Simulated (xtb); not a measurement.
**GFN2-xTB run of GaHCl (SMILES [Cl][GaH])**

What is the energy change on altering one bond length of GaHCl at GFN2-xTB? 

The results are computed with xtb 6.7.1.

7 further runs of the same task are left out: 7 set aside as unsound or not needed.

## Step 1: The system as given

The species is GaHCl (3 atoms), meant as a doublet with charge 0. SMILES: `[Cl][GaH]`. Geometry: relaxed at PBE0-D4/def2-TZVP.

Bond lengths: Cl1–Ga2 2.168 Å, Ga2–H3 1.604 Å. Angles: Cl1–Ga2–H3 115.5°.

## Step 2: Energy and gradient at GFN2-xTB

The input, mol.xyz:

```xyz
3

Cl     1.53070000    -0.19130000     0.80570000
Ga    -0.33110000    -0.58350000    -0.23280000
H     -1.21050000     0.71000000    -0.58630000
```

Started as:

```sh
$ xtb mol.xyz --gfn 2 --uhf 1 --grad > out.txt
```

The program printed:

```text
* xtb version 6.7.1
[...]
          :  # basis functions                  21          :
[...]
          :  # electrons                        11          :
[...]
          :  Hamiltonian                  GFN2-xTB          :
[...]
          :  net charge                          0          :
          :  unpaired electrons                  1          :
[...]
   *** convergence criteria satisfied after 12 iterations ***
[...]
         ::                     SUMMARY                     ::
         :::::::::::::::::::::::::::::::::::::::::::::::::::::
         :: total energy              -6.271507928054 Eh    ::
         :: gradient norm              0.028799895927 Eh/a0 ::
         :: HOMO-LUMO gap              4.330682547956 eV    ::
         ::.................................................::
         :: SCC energy                -6.276416509675 Eh    ::
         :: -> isotropic ES            0.010115169955 Eh    ::
         :: -> anisotropic ES          0.001978205140 Eh    ::
         :: -> anisotropic XC         -0.000134410857 Eh    ::
         :: -> dispersion             -0.001148390248 Eh    ::
         :: repulsion energy           0.004908581622 Eh    ::
         :: add. restraining           0.000000000000 Eh    ::
         :: total charge               0.000000000000 e     ::
         :::::::::::::::::::::::::::::::::::::::::::::::::::::
[...]
         6        1.0000           -0.3528312              -9.6010 (HOMO)
         7                         -0.1936816              -5.2703 (LUMO)
[...]
     #   Z          covCN         q      C6AA      α(0)
     1  17 Cl       0.789    -0.171   104.366    15.628
     2  31 Ga       1.677     0.236   215.061    33.040
     3   1 H        0.887    -0.066     4.516     3.326
[...]
     #   Z sym  total        # sym  WBO       # sym  WBO       # sym  WBO
 ---------------------------------------------------------------------------
     1  17 Cl   1.402 --     2 Ga   1.278     3 H    0.124
     2  31 Ga   2.067 --     1 Cl   1.278     3 H    0.789
     3   1 H    0.913 --     2 Ga   0.789     1 Cl   0.124
 ---------------------------------------------------------------------------
[...]
molecular dipole:
                 x           y           z       tot (Debye)
 q only:       -0.491      -0.287      -0.291
   full:       -0.732      -0.389      -0.430       2.375
molecular quadrupole (traceless):
[...]
          | TOTAL ENERGY               -6.271507928054 Eh   |
          | GRADIENT NORM               0.028799895927 Eh/α |
          | HOMO-LUMO GAP               4.330682547956 eV   |
           -------------------------------------------------
[...]
```

Standard error:

```text
normal termination of xtb
```

Run time: 0.038 s. Hardware: 1 thread of Intel Xeon Platinum 8259CL at 2.50GHz (Skylake/Cascade Lake), shared host.

## Step 3: The distorted shape

The input, xtb.inp:

```
$chrg 0
$spin 1
$end
```

The input, mol.xyz:

```xyz
3
ClGaH
Cl     2.08923    -0.07364     1.11724
Ga    -0.33110    -0.58350    -0.23280
H     -1.21050     0.71000    -0.58630
```

Started as:

```sh
$ xtb -I xtb.inp --grad --gfn 2 --parallel 1 -- mol.xyz | tee mol.out
```

The program printed:

```text
* xtb version 6.7.1
[...]
          :  # basis functions                  21          :
[...]
          :  # electrons                        11          :
[...]
          :  Hamiltonian                  GFN2-xTB          :
[...]
          :  net charge                          0          :
          :  unpaired electrons                  1          :
[...]
   *** convergence criteria satisfied after 15 iterations ***
[...]
         ::                     SUMMARY                     ::
         :::::::::::::::::::::::::::::::::::::::::::::::::::::
         :: total energy              -6.237717888146 Eh    ::
         :: gradient norm              0.065322147751 Eh/a0 ::
         :: HOMO-LUMO gap              4.329664124049 eV    ::
         ::.................................................::
         :: SCC energy                -6.240501812319 Eh    ::
         :: -> isotropic ES            0.020010249903 Eh    ::
         :: -> anisotropic ES          0.003982946113 Eh    ::
         :: -> anisotropic XC         -0.000156893727 Eh    ::
         :: -> dispersion             -0.001175899292 Eh    ::
         :: repulsion energy           0.002783924173 Eh    ::
         :: add. restraining           0.000000000000 Eh    ::
         :: total charge               0.000000000008 e     ::
         :::::::::::::::::::::::::::::::::::::::::::::::::::::
[...]
         6        1.0000           -0.3761916             -10.2367 (HOMO)
         7                         -0.2170793              -5.9070 (LUMO)
[...]
     #   Z          covCN         q      C6AA      α(0)
     1  17 Cl       0.392    -0.317   104.465    15.582
     2  31 Ga       1.280     0.397   274.687    40.921
     3   1 H        0.887    -0.080     4.923     3.473
[...]
     #   Z sym  total        # sym  WBO       # sym  WBO       # sym  WBO
 ---------------------------------------------------------------------------
     1  17 Cl   0.997 --     2 Ga   0.813     3 H    0.185
     2  31 Ga   1.549 --     1 Cl   0.813     3 H    0.736
     3   1 H    0.920 --     2 Ga   0.736     1 Cl   0.185
 ---------------------------------------------------------------------------
[...]
molecular dipole:
                 x           y           z       tot (Debye)
 q only:       -1.318      -0.501      -0.756
   full:       -1.557      -0.620      -0.896       4.830
molecular quadrupole (traceless):
[...]
          | TOTAL ENERGY               -6.237717888146 Eh   |
          | GRADIENT NORM               0.065322147751 Eh/α |
          | HOMO-LUMO GAP               4.329664124049 eV   |
           -------------------------------------------------
[...]
```

Standard error:

```text
normal termination of xtb
```

Run time: 0.038 s. Hardware: 1 thread of Intel Xeon Platinum 8259CL at 2.50GHz (Skylake/Cascade Lake), shared host.

## Step 4: Summary of results

At GFN2-xTB:

| quantity | value |
| --- | --- |
| first shape: total energy | -6.27151 Eh |
| first shape: dipole moment | 2.38 D |
| first shape: HOMO energy (partly filled) | -9.60 eV |
| first shape: LUMO energy | -5.27 eV |
| first shape: dispersion energy | -3.02 kJ/mol |
| first shape: largest force on an atom | 1.092 eV/Å |
| first shape: mean polarisability (D4 model) | 52.0 bohr³ |
| distorted shape: total energy | -6.23772 Eh |
| distorted shape: dipole moment | 4.83 D |
| distorted shape: HOMO energy (partly filled) | -10.24 eV |
| distorted shape: LUMO energy | -5.91 eV |
| distorted shape: dispersion energy | -3.09 kJ/mol |
| distorted shape: largest force on an atom | 2.576 eV/Å |
| distorted shape: mean polarisability (D4 model) | 60.0 bohr³ |
| energy change with the Cl1–Ga2 bond stretched from 2.168 to 2.818 Å | 0.919 eV |

With the Cl1–Ga2 bond stretched from 2.168 to 2.818 Å the energy rises by 0.92 eV (21.2 kcal/mol). The first shape isn't relaxed at this level, so the change isn't measured from a minimum. The largest force (first shape) is 1.09 eV/Å: the shape isn't a stationary point for this species at this level. Mulliken charges (first shape) run from -0.17 on Cl1 to +0.24 on Ga2.
